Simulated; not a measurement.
**Eu3GaP3: one candidate of a structure search**

The task: take a trial cell of Eu3GaP3 to zero force and stress.

Program: an electronic-structure code. Level of theory: DFT PBE, scalar-relativistic, plane waves, PAW. These are calculated values, not measurements.

### 1 Starting point

Symmetry: Pm-3m, No. 221, cubic system. Conventional cell: a = 5.569 Å, b = 5.569 Å, c = 5.569 Å, α = 90.00°, β = 90.00°, γ = 90.00°. Around Eu (site symmetry 4/mmm) lie 2 Ga at 2.78 Å and 4 P at 2.78 Å. Around Ga (site symmetry m-3m) lie 6 Eu at 2.78 Å. P (site symmetry 4/mmm) has 4 Eu at 2.78 Å as nearest neighbours.

As a file:

```xyz
7
Lattice="5.5687 0.0000 0.0000 0.0000 5.5687 0.0000 0.0000 0.0000 5.5687" Properties=species:S:1:pos:R:3 pbc="T T T"
Eu    2.7844    2.7844    0.0000
Eu    0.0000    2.7844    2.7844
Eu    2.7844    0.0000    2.7844
Ga    2.7844    2.7844    2.7844
P     2.7844    0.0000    0.0000
P     0.0000    2.7844    0.0000
P     0.0000    0.0000    2.7844
```

Recipe of the guess: species swapped into a database cell of Ce3GaBr3 (Pm-3m, No. 221), with Eu on the Ce sites and P on the Br sites. The dimensions are guesses.

### 2 A first look at the guess

input.yaml

```yaml
crystal:
  lattice:
    - [5.56872195, 0.0, 0.0]
    - [0.0, 5.56872195, 0.0]
    - [0.0, 0.0, 5.56872195]
  atoms:
    - { symbol: Eu, position: [0.5, 0.5, 0.0], spin: 7.0 }
    - { symbol: Eu, position: [0.0, 0.5, 0.5], spin: 7.0 }
    - { symbol: Eu, position: [0.5, 0.0, 0.5], spin: 7.0 }
    - { symbol: Ga, position: [0.5, 0.5, 0.5] }
    - { symbol: P, position: [0.5, 0.0, 0.0] }
    - { symbol: P, position: [0.0, 0.5, 0.0] }
    - { symbol: P, position: [0.0, 0.0, 0.5] }
basis:
  ecutwfc: 420
kpoints:
  mp_grid: { grid: [4, 4, 4] }
hamiltonian:
  xc: pbe
scf:
  occupations: { method: gaussian, width: 0.1 }
  lower_state_search: "off"
output:
  forces: true
  stress: true
  eigenvalues: true
  populations: true
magnetization:
  spin_polarized: true
```

Started as:

```
> dft run input.yaml --threads 1 --pin off --max-ram 2048MiB --backend cpu --events-out ev --progress --plain --runs-dir out
```

Standard output, cut to the lines that bear on the results:

```text
Warning: RAYON_NUM_THREADS=1 ignored (pool sized by the plan → 1); use --threads N
Eu: projections on atomic orbitals take those of the free atom [Kr 4d10] 4f7 5s2 5p6 5d0 6s2, of charge +0.00 (hamiltonian.pseudopotentials.projection_atoms); the dataset's partial waves leave at most 1.0e-3 of an orbital's norm unspanned inside its sphere
[...]
Pseudopotentials: kind: paw
Pseudopotential: Eu, paw, valence charge 17, recommended cutoff 420 eV (normal), Eu.paw
Pseudopotential: Ga, paw, valence charge 13, recommended cutoff 420 eV (normal), Ga.paw
Pseudopotential: P, paw, valence charge 5, recommended cutoff 420 eV (normal), P.paw
Functional definition: PBE
[...]
Crystal: 7 atoms, lattice volume = 172.690 Å³
Basis set: ecut = 420 eV, 3407 PW (Γ), exchange–correlation on 80×80×80 points (8 copies of the dense FFT grid, shifted against one another)
Bands: 60, of which v1, the nominal top of the filled ones, is band 40 counted from 1 (39 counted from 0)
Symmetry: 48 space group operations
Space group: Pm-3m (ITA 221), of the structure as read, at distance tolerance 5.6e-5 Å
Magnetic group: BNS 221.92 (UNI 1594), of the structure as read, at distance tolerance 5.6e-5 Å
k-points: 10 of 64
[...]
Starting moments: Σ|m| = 21 μB on 3 of 7 sites
[...]
Magnetization: 20.5874 μB (49.7937 up, 29.2063 down)
Absolute magnetization: 21.6780 μB (∫|ρ↑−ρ↓|, with the PAW one-centre terms)
Spin contamination: 0.5974 ħ² per cell (⟨S²⟩ above its minimum at these occupations)
Per-site moments (μB) at R_I (Å): [(6.467999778781435, 1.1485489021875), (6.467999778781437, 1.1485489021875), (6.467999778781435, 1.1485489021875), (0.3702193269157968, 1.1485489021875), (-0.14522730883720172, 1.1485489021875), (-0.14522730883720425, 1.1485489021875), [...]
Free energy (F): -32349.757170 eV
[...]
E sigma→0 (E₀):  -32349.730648 eV
Entropy (-TS):   -0.053043 eV (-7.578 meV/atom)
Fermi energy:    9.177059 eV
[...]
--- Forces (eV/Å), atoms counted from 1 ---
  atom   1  Eu    -0.00000000     0.00000000     0.00000000
  atom   2  Eu     0.00000000     0.00000000     0.00000000
  atom   3  Eu    -0.00000000    -0.00000000     0.00000000
  atom   4  Ga     0.00000000    -0.00000000     0.00000000
  atom   5  P     -0.00000000    -0.00000000     0.00000000
  atom   6  P      0.00000000     0.00000000     0.00000000
  atom   7  P      0.00000000     0.00000000     0.00000000
[...]
--- Stress (GPa, compression-positive) ---
        9.620616       0.000000       0.000000
        0.000000       9.620616       0.000000
        0.000000       0.000000       9.620616
  P = ⅓ Tr σ = 9.6206 GPa (96.206 kbar)
--- Band table (eV; the first three rows and the last of 20) ---
[...]
--- Löwdin populations: 7 sites ---
  site symbol       q [e]    m [muB]
     0     Eu     17.1289     6.8899
     1     Eu     17.1289     6.8899
     2     Eu     17.1289     6.8899
     3     Ga     12.9592     0.6365
     4      P      4.8454    -0.2554
     5      P      4.8454    -0.2554
     6      P      4.8454    -0.2554
  spilling = 0.001492 (of n_electrons = 79.000000)
```

It took 34 s on 1 thread of Arm Neoverse V1, shared host; peak memory 0.54 GiB.

Per atom:

```
atom  moment in the atom's sphere (μB)  Löwdin electrons
 Eu1                              6.47             17.13
 Eu2                              6.47             17.13
 Eu3                              6.47             17.13
 Ga4                              0.37             12.96
  P5                             -0.15              4.85
  P6                             -0.15              4.85
  P7                             -0.15              4.85
```

The probe gives pressure 9.6 GPa, largest force 0.00 eV/Å, gap on this mesh none (metal). A guess like this is first relaxed loosely on the coarse mesh.

### 3 Rough relaxation on the coarse mesh

input.yaml: that of step 2 with these lines changed.

```diff
@@ -29 +29,6 @@
   spin_polarized: true
+relax:
+  adjacent_minimum: "off"
+  f_tol: 0.04
+  max_steps: 70
+  cell: { stress_tol: 0.4 }
```

Started as:

```
> dft run input.yaml --threads 1 --pin off --max-ram 2048MiB --backend cpu --events-out ev --progress --plain --runs-dir out
```

Standard output:

```text
Warning: RAYON_NUM_THREADS=1 ignored (pool sized by the plan → 1); use --threads N
Eu: projections on atomic orbitals take those of the free atom [Kr 4d10] 4f7 5s2 5p6 5d0 6s2, of charge +0.00 (hamiltonian.pseudopotentials.projection_atoms); the dataset's partial waves leave at most 1.0e-3 of an orbital's norm unspanned inside its sphere
Engine: dft, aarch64-unknown-linux-gnu
[... 5 set-up lines as earlier in the session ...]
  parameter kappa = 0.804
  parameter beta = 0.06672455060314922
  exchange = pbe_x(kappa = kappa, mu = beta*pi^2/3)
  correlation = pbe_c(beta = beta)
Crystal: 7 atoms, lattice volume = 172.690 Å³
Basis set: ecut = 420 eV, 3407 PW (Γ), exchange–correlation on 80×80×80 points (8 copies of the dense FFT grid, shifted against one another)
Bands: 60, of which v1, the nominal top of the filled ones, is band 40 counted from 1 (39 counted from 0)
[... 2 set-up lines as earlier in the session ...]
Magnetic group: BNS 221.92 (UNI 1594), of the structure as read, at distance tolerance 5.6e-5 Å
k-points: 10 of 64
Non-local potential: Eu, projectors of the file, l = 0: 3, l = 1: 2, l = 2: 2, l = 3: 3
Non-local potential: Ga, projectors of the file, l = 0: 2, l = 1: 2, l = 2: 3, l = 3: 1
Non-local potential: P, projectors of the file, l = 0: 2, l = 1: 2, l = 2: 2
PAW form: soft (Blöchl's): semilocal exchange-correlation on the pseudo side does not see the compensation charge
PAW one-centre angular grid: Eu, 590 points (default); XC on 64 Gauss nodes
PAW one-centre angular grid: Ga, 590 points (default); XC on 64 Gauss nodes
PAW one-centre angular grid: P, 110 points (default); XC on 64 Gauss nodes
Initial density: superposition of atomic densities (chi_scale 0.1, normalization cell)
Starting moments: Σ|m| = 21 μB on 3 of 7 sites
Initial wavefunctions: pseudopotential atomic-orbital guess
Functional: x = pbe(κ = 0.804, μ = 0.2195149727645171), c = pbe(β = 0.06672455060314922)
SCF iter   1: F=—  HF=-32343.333495 eV  |F-HF|=—  |Δ(HF+E_count)|=         —  Δρ=2.27e-1 (↑2.27e-1 ↓2.01e-1)  dr2=4.74e0  dr2_m=7.23e1  M=22.584 μB ∫|m|=22.757 μB  β_m=1.00  ethr=3.10e-3  ⟨swp⟩=6.7  Hψ=5062  notcnv=0  defer=4
preconditioner: auto → Kerker (q_TF=auto, 2.395 Å⁻¹)  [metal: Δε(μ)=0.023 eV  Ē_g=10.499 eV  σ=0.100 eV  W_gap=0.13  n_scr=32 (ndim 8)  ℏωp=24.1 eV  f_vac=0.008  D(μ)=6.60/eV (n_scr^D=56)]
spin=Collinear: Kerker preconditioning applied to the charge; magnetization (m = ρ↑ − ρ↓) channel mixes plain (no charge-response kernel on spin).
SCF iter   2: F=—  HF=-32323.458171 eV  |F-HF|=—  |Δ(HF+E_count)|=    1.99e1  Δρ=3.23e-2 (↑3.23e-2 ↓2.55e-2)  dr2=4.30e0  dr2_m=1.93e-1  M=20.369 μB ∫|m|=21.031 μB  β_m=0.30  ethr=3.10e-3  ⟨swp⟩=3.4  Hψ=3108  notcnv=0  defer=84
SCF iter   3: F=—  HF=-32335.848841 eV  |F-HF|=—  |Δ(HF+E_count)|=    1.24e1  Δρ=5.43e-2 (↑5.43e-2 ↓1.54e-2)  dr2=5.04e0  dr2_m=1.59e0  M=22.350 μB ∫|m|=22.656 μB  β_m=1.00  ethr=3.10e-3  ⟨swp⟩=2.7  Hψ=2239  notcnv=0  defer=89
SCF iter   4: F=—  HF=-32342.876300 eV  |F-HF|=—  |Δ(HF+E_count)|=    7.03e0  Δρ=4.83e-2 (↑4.83e-2 ↓9.47e-3)  dr2=3.30e0  dr2_m=1.13e0  M=19.901 μB ∫|m|=20.664 μB  β_m=0.30  ethr=3.10e-3  ⟨swp⟩=3.4  Hψ=2705  notcnv=0  defer=89
SCF iter   5: F=—  HF=-32346.351918 eV  |F-HF|=—  |Δ(HF+E_count)|=    3.48e0  Δρ=3.73e-2 (↑3.73e-2 ↓5.30e-3)  dr2=2.81e0  dr2_m=4.88e-1  M=21.847 μB ∫|m|=22.316 μB  β_m=1.00  ethr=3.10e-3  ⟨swp⟩=2.8  Hψ=2357  notcnv=0  defer=89
SCF iter   6: F=—  HF=-32348.436276 eV  |F-HF|=—  |Δ(HF+E_count)|=    2.08e0  Δρ=2.76e-2 (↑2.76e-2 ↓5.72e-3)  dr2=1.71e0  dr2_m=2.32e-1  M=21.634 μB ∫|m|=22.230 μB  β_m=1.00  ethr=3.10e-3  ⟨swp⟩=1.9  Hψ=1509  notcnv=0  defer=89
SCF iter   7: F=—  HF=-32349.225294 eV  |F-HF|=—  |Δ(HF+E_count)|=   7.89e-1  Δρ=4.07e-3 (↑4.07e-3 ↓3.81e-3)  dr2=1.23e-2  dr2_m=2.17e-2  M=20.843 μB ∫|m|=21.661 μB  β_m=0.30  ethr=2.16e-3  ⟨swp⟩=2.6  Hψ=1590  notcnv=0  defer=90
SCF iter   8: F=—  HF=-32349.500812 eV  |F-HF|=—  |Δ(HF+E_count)|=   2.76e-1  Δρ=1.19e-2 (↑1.19e-2 ↓3.01e-3)  dr2=1.64e-1  dr2_m=7.78e-2  M=20.555 μB ∫|m|=21.438 μB  β_m=0.30  ethr=1.56e-5  ⟨swp⟩=2.6  Hψ=2391  notcnv=0  defer=94
SCF iter   9: F=—  HF=-32349.621639 eV  |F-HF|=—  |Δ(HF+E_count)|=   1.21e-1  Δρ=1.91e-3 (↑1.91e-3 ↓1.54e-3)  dr2=4.47e-3  dr2_m=3.75e-3  M=20.791 μB ∫|m|=21.673 μB  β_m=1.00  ethr=1.56e-5  ⟨swp⟩=2.1  Hψ=2196  notcnv=0  defer=94
SCF iter  10: F=—  HF=-32349.696791 eV  |F-HF|=—  |Δ(HF+E_count)|=   7.52e-2  Δρ=4.00e-3 (↑4.00e-3 ↓8.74e-4)  dr2=2.27e-2  dr2_m=7.85e-3  M=20.583 μB ∫|m|=21.569 μB  β_m=0.30  ethr=5.66e-6  ⟨swp⟩=2.2  Hψ=2272  notcnv=0  defer=93
SCF iter  11: F=—  HF=-32349.725760 eV  |F-HF|=—  |Δ(HF+E_count)|=   2.90e-2  Δρ=1.80e-3 (↑1.80e-3 ↓5.51e-4)  dr2=5.89e-3  dr2_m=1.49e-3  M=20.611 μB ∫|m|=21.608 μB  β_m=1.00  ethr=5.66e-6  ⟨swp⟩=2.0  Hψ=1719  notcnv=0  defer=93
SCF iter  12: F=—  HF=-32349.745197 eV  |F-HF|=—  |Δ(HF+E_count)|=   1.94e-2  Δρ=2.99e-3 (↑2.99e-3 ↓6.64e-4)  dr2=9.25e-3  dr2_m=5.16e-3  M=20.676 μB ∫|m|=21.706 μB  β_m=1.00  ethr=5.66e-6  ⟨swp⟩=2.0  Hψ=1577  notcnv=0  defer=93
SCF iter  13: F=—  HF=-32349.749485 eV  |F-HF|=—  |Δ(HF+E_count)|=   4.29e-3  Δρ=2.52e-4 (↑2.52e-4 ↓2.37e-4)  dr2=1.60e-4  dr2_m=5.14e-5  M=20.622 μB ∫|m|=21.678 μB  β_m=0.30  ethr=5.66e-6  ⟨swp⟩=1.5  Hψ=1350  notcnv=0  defer=93
SCF iter  14: F=—  HF=-32349.753312 eV  |F-HF|=—  |Δ(HF+E_count)|=   3.83e-3  Δρ=2.08e-4 (↑1.44e-4 ↓2.08e-4)  dr2=3.62e-5  dr2_m=4.06e-5  M=20.616 μB ∫|m|=21.676 μB  β_m=0.30  ethr=2.02e-7  ⟨swp⟩=2.0  Hψ=1895  notcnv=0  defer=93
Mixer restart at iter 14: flushing history
spin-set hold released at iteration 14 (site moments contracting): the magnetisation degrees of freedom join the quasi-Newton model from the next iteration; the mixer history was flushed
SCF iter  15: F=—  HF=-32349.755238 eV  |F-HF|=—  |Δ(HF+E_count)|=   1.93e-3  Δρ=3.04e-4 (↑3.04e-4 ↓1.90e-4)  dr2=4.31e-5  dr2_m=9.18e-5  M=20.605 μB ∫|m|=21.670 μB  β_m=0.54  ethr=4.58e-8  ⟨swp⟩=2.0  Hψ=1927  notcnv=0  defer=94
SCF iter  16: F=—  HF=-32349.757713 eV  |F-HF|=—  |Δ(HF+E_count)|=   2.48e-3  Δρ=2.24e-3 (↑2.24e-3 ↓2.32e-4)  dr2=8.93e-3  dr2_m=1.87e-3  M=20.659 μB ∫|m|=21.724 μB  β_m=0.24  ethr=4.58e-8  ⟨swp⟩=3.1  Hψ=2378  notcnv=0  defer=94  recentre
SCF iter  17: F=—  HF=-32349.757019 eV  |F-HF|=—  |Δ(HF+E_count)|=   6.94e-4  Δρ=4.05e-4 (↑4.05e-4 ↓1.28e-4)  dr2=1.72e-4  dr2_m=1.02e-4  M=20.594 μB ∫|m|=21.667 μB  β_m=0.50  ethr=4.58e-8  ⟨swp⟩=2.8  Hψ=2301  notcnv=0  defer=94
SCF iter  18: F=—  HF=-32349.757243 eV  |F-HF|=—  |Δ(HF+E_count)|=   2.24e-4  Δρ=2.94e-4 (↑2.94e-4 ↓6.35e-5)  dr2=1.27e-4  dr2_m=4.21e-5  M=20.588 μB ∫|m|=21.668 μB  β_m=0.75  ethr=4.58e-8  ⟨swp⟩=2.0  Hψ=1901  notcnv=0  defer=94
SCF iter  19: F=—  HF=-32349.757240 eV  |F-HF|=—  |Δ(HF+E_count)|=   2.13e-6  Δρ=2.39e-5 (↑2.39e-5 ↓1.34e-5)  dr2=6.54e-7  dr2_m=4.49e-7  M=20.591 μB ∫|m|=21.675 μB  β_m=0.88  ethr=4.58e-8  ⟨swp⟩=2.4  Hψ=1752  notcnv=0  defer=94
SCF iter  20: F=—  HF=-32349.757169 eV  |F-HF|=—  |Δ(HF+E_count)|=   7.10e-5  Δρ=2.93e-5 (↑2.93e-5 ↓5.85e-6)  dr2=1.44e-6  dr2_m=3.70e-7  M=20.590 μB ∫|m|=21.675 μB  β_m=0.88  ethr=8.28e-10  ⟨swp⟩=2.5  Hψ=1977  notcnv=0  defer=94
SCF iter  21: F=-32349.757170 eV  HF=-32349.757170 eV  |F-HF|=1.76e-8  |Δ(HF+E_count)|=   3.37e-7  Δρ=3.83e-6 (↑3.83e-6 ↓3.25e-6)  dr2=2.66e-8  dr2_m=1.15e-8  M=20.587 μB ∫|m|=21.675 μB  ethr=1.27e-10  ⟨swp⟩=13.9  Hψ=7179  notcnv=0
SCF 1 converged in 21 iterations: F = -32349.757170 eV  dr2 = 2.66e-8
relax step   1: F+E_penalty+E_count = -32349.75716974 eV  Δ(F+E_penalty+E_count) = +0.000e0 eV  max|allowed force component| = 5.086e-29 eV/Å  Δτ_max = 0.0000 Å  P = +9.621 GPa  Ω = 172.690 Å³  (21 SCF iters, dr2 threshold 1.00e-7 eV, accepted)
[... 26 lines left out ...]
relax step   2: F+E_penalty+E_count = -32350.58370933 eV  Δ(F+E_penalty+E_count) = -8.265e-1 eV  max|allowed force component| = 2.829e-29 eV/Å  Δτ_max = 0.0000 Å  P = +1.355 GPa  Ω = 199.197 Å³  energy of the carried Pulay correction = -5.576e-3 eV  (17 SCF iters, dr2 threshold 7.00e-7 eV, accepted)
[... 22 lines left out ...]
relax step   3: F+E_penalty+E_count = -32350.60866431 eV  Δ(F+E_penalty+E_count) = -2.495e-2 eV  max|allowed force component| = 5.259e-29 eV/Å  Δτ_max = 0.0000 Å  P = +0.284 GPa  Ω = 204.334 Å³  energy of the carried Pulay correction = -6.566e-3 eV  (14 SCF iters, dr2 threshold 7.00e-7 eV, accepted)
[... 15 lines left out ...]
relax step   4: F+E_penalty+E_count = -32350.61757356 eV  Δ(F+E_penalty+E_count) = -8.909e-3 eV  max|allowed force component| = 5.732e-29 eV/Å  Δτ_max = 0.0000 Å  P = +0.330 GPa  Ω = 204.334 Å³  stress off target by 3.30e-1 GPa  SCF on the basis re-selected at this cell (its energy is not comparable with the rows above)  (10 SCF iters)
basis re-selected at this cell: Δ(F+E_penalty+E_count) = -8.909e-3 eV, ΔP = +0.046 GPa vs the last step (what re-selecting the basis moved, of the pressure what is left beyond the Pulay correction that the steps carried, after the strain that the cell walked since its last selection, with what the two solves' SCF thresholds leave and, on support functions, any second-order correction that the steps lacked; it is no measure of the basis error at this ecutwfc). This SCF's stress stands 3.30e-1 GPa from its target on what of the cell is left free (relax.cell.stress_tol is 4.00e-1 GPa) and its largest allowed force component is 5.73e-29 eV/Å (relax.f_tol is 4.00e-2 eV/Å): within both
SCF converged after 10 iterations
Magnetization: 21.1624 μB (50.0812 up, 28.9188 down)
Absolute magnetization: 22.3591 μB (∫|ρ↑−ρ↓|, with the PAW one-centre terms)
Spin contamination: 0.6486 ħ² per cell (⟨S²⟩ above its minimum at these occupations)
Per-site moments (μB) at R_I (Å): [(6.6084949603485414, 1.2148076253425126), (6.608494960348539, 1.2148076253425126), (6.608494960348538, 1.2148076253425126), (0.5358033780023981, 1.2148076253425126), (-0.1600304042441582, 1.2148076253425126), (-0.16003040424415546, 1.2148076253425126), (-0.1600304042441538, 1.2148076253425126)]
Free energy (F): -32350.617574 eV
Harris-Foulkes:  -32350.617574 eV  (|F-HF|=4.26e-10)
Internal energy: -32350.565950 eV  (E = F + TS)
E sigma→0 (E₀):  -32350.591762 eV
Entropy (-TS):   -0.051624 eV (-7.375 meV/atom)
Fermi energy:    7.256246 eV
--- Per-component energies (eV) ---
  E_band       = -241.518253
  E_kinetic    = 1396.714842
  E_local      = -9919.184823  (includes V_loc(G=0)·N_el)
  E_nonlocal   = 1889.388791
  E_hartree    = 4150.892175
  E_xc         = -794.558837
  E_vxc        = -860.067389  (∫ρ·V_xc dr)
  E_paw        = -22826.283068  (= ΣΔE_a)
  E_vpaw       = -1050.154781  (= ΣTr[D̂ρ^β])
  E_aug_tail   = -0.000081  (compensation charges beyond the density's cutoff)
  E_ewald      = -6247.534949
  E_smearing   = -0.051624  (= −TS)
  E_closure    = 0.000000  (closes the sum)
  Σ components = -32350.617574   (vs F -32350.617574, Δ=0.00e0)
--- Forces (eV/Å), atoms counted from 1 ---
  atom   1  Eu    -0.00000000    -0.00000000    -0.00000000
  atom   2  Eu    -0.00000000    -0.00000000    -0.00000000
  atom   3  Eu    -0.00000000    -0.00000000    -0.00000000
  atom   4  Ga    -0.00000000     0.00000000     0.00000000
  atom   5  P      0.00000000     0.00000000    -0.00000000
  atom   6  P      0.00000000    -0.00000000    -0.00000000
  atom   7  P      0.00000000     0.00000000    -0.00000000
  max |Σ_I F_I| component: 1.35e-28 eV/Å
--- Stress (GPa, compression-positive) ---
        0.330074       0.000000       0.000000
        0.000000       0.330074      -0.000000
        0.000000      -0.000000       0.330074
  P = ⅓ Tr σ = 0.3301 GPa (3.301 kbar)
--- Band table (eV; the first three rows and the last of 20) ---
  k-point 0 ↑: bands = ["-33.7293", "-33.7148", "-33.7148", "-12.6252", "-12.6252", "-12.6252", "-12.3414", "-12.3414", "-12.3414", "-12.3356", "-12.3356", "-12.3356", "-7.7519", "-7.7519", "-7.7088", "-7.7088", "-7.7088", "-2.0300", "-1.3376", "-1.3376", "0.2772", "5.7460", "5.7460", "5.7460", "6.4198", "6.4198", "6.4198", "6.5533", "6.5533", "6.5533", "6.6161", "6.6161", "6.6161", "6.8255", "6.8396", "6.8396", "6.8396", "6.8459", "6.8459", "6.8459", "6.8936", "6.8936", "6.8936", "6.9104", "6.9104", "7.7248", "7.7248", "7.7248", "7.7885", "7.7885", "7.7885", "8.0510", "8.0510", "8.0510", "9.2764", "9.2764", "9.2764", "10.3880", "10.3880", "10.3880"]
[... 3 lines left out ...]
--- Relaxed structure (3 steps of the walk, 3 accepted, 1 SCFs on fresh bases) ---
  F+E_penalty+E_count = -32350.61757356 eV   max|allowed force component| = 5.732e-29 eV/Å   (the final SCF, on the basis selected at the relaxed cell)
  cell:  # Å, volume = 204.3340 Å³
    - [5.889976365297032, 8.907425992790964e-34, 3.5950692295228405e-33]
    - [1.9179052362856225e-33, 5.889976365297032, 6.419766481290786e-35]
    - [2.8246972517679458e-33, 6.419766481290786e-35, 5.889976365297032]
  atoms:
    - { symbol: Eu, position: [0.49999999999999994, 0.49999999999999994, 2.2237402387967068e-48] }
    - { symbol: Eu, position: [9.66471719169338e-48, 0.49999999999999994, 0.49999999999999994] }
    - { symbol: Eu, position: [0.49999999999999994, -1.2751827250967618e-46, 0.49999999999999994] }
    - { symbol: Ga, position: [0.49999999999999994, 0.49999999999999994, 0.49999999999999994] }
    - { symbol: P, position: [0.49999999999999994, -2.265435368274145e-47, -5.644879067714717e-48] }
    - { symbol: P, position: [-1.0889912534799642e-46, 0.49999999999999994, -2.9968374311908744e-48] }
    - { symbol: P, position: [-9.549253756217397e-47, -1.393004875429401e-46, 0.49999999999999994] }
--- Löwdin populations: 7 sites ---
  site symbol       q [e]    m [muB]
     0     Eu     16.8952     6.9959
     1     Eu     16.8952     6.9959
     2     Eu     16.8952     6.9959
     3     Ga     13.1155     0.9115
     4      P      5.0280    -0.2620
     5      P      5.0280    -0.2620
     6      P      5.0280    -0.2620
  spilling = 0.001455 (of n_electrons = 79.000000)
```

It took 1.9 min on 1 thread of Arm Neoverse V1, shared host; peak memory 0.57 GiB.

Relaxation path:

| step | energy from step 1 (eV/cell) | largest force component (eV/Å) | pressure (GPa) | volume (Å³) |
| --- | --- | --- | --- | --- |
| 1 | 0.0000 | 0.0000 | 9.62 | 172.69 |
| 2 | -0.8265 | 0.0000 | 1.36 | 199.20 |
| 3 | -0.8515 | 0.0000 | 0.28 | 204.33 |
| 4 | -0.8604 | 0.0000 | 0.33 | 204.33 |

Step 1 is the start. Step 4 repeats the geometry before it on a plane-wave basis chosen anew for that cell, so its energy need not be comparable with the rows above.

|  | before | after | change |
| --- | --- | --- | --- |
| a (Å) | 5.569 | 5.890 | +5.8 % |
| b (Å) | 5.569 | 5.890 | +5.8 % |
| c (Å) | 5.569 | 5.890 | +5.8 % |
| volume (Å³/atom) | 24.67 | 29.19 | +18.3 % |
| shortest distance (Å) | 2.784 | 2.945 | +5.8 % |
| space group (0.01 Å) | Pm-3m | Pm-3m | same |

The run keeps the 48 symmetry operations of the start, so it could not have lowered the symmetry.

Per atom:

```
atom  moment in the atom's sphere (μB)  Löwdin electrons
 Eu1                              6.61             16.90
 Eu2                              6.61             16.90
 Eu3                              6.61             16.90
 Ga4                              0.54             13.12
  P5                             -0.16              5.03
  P6                             -0.16              5.03
  P7                             -0.16              5.03
```

(Part 1 of 2 ends here.)
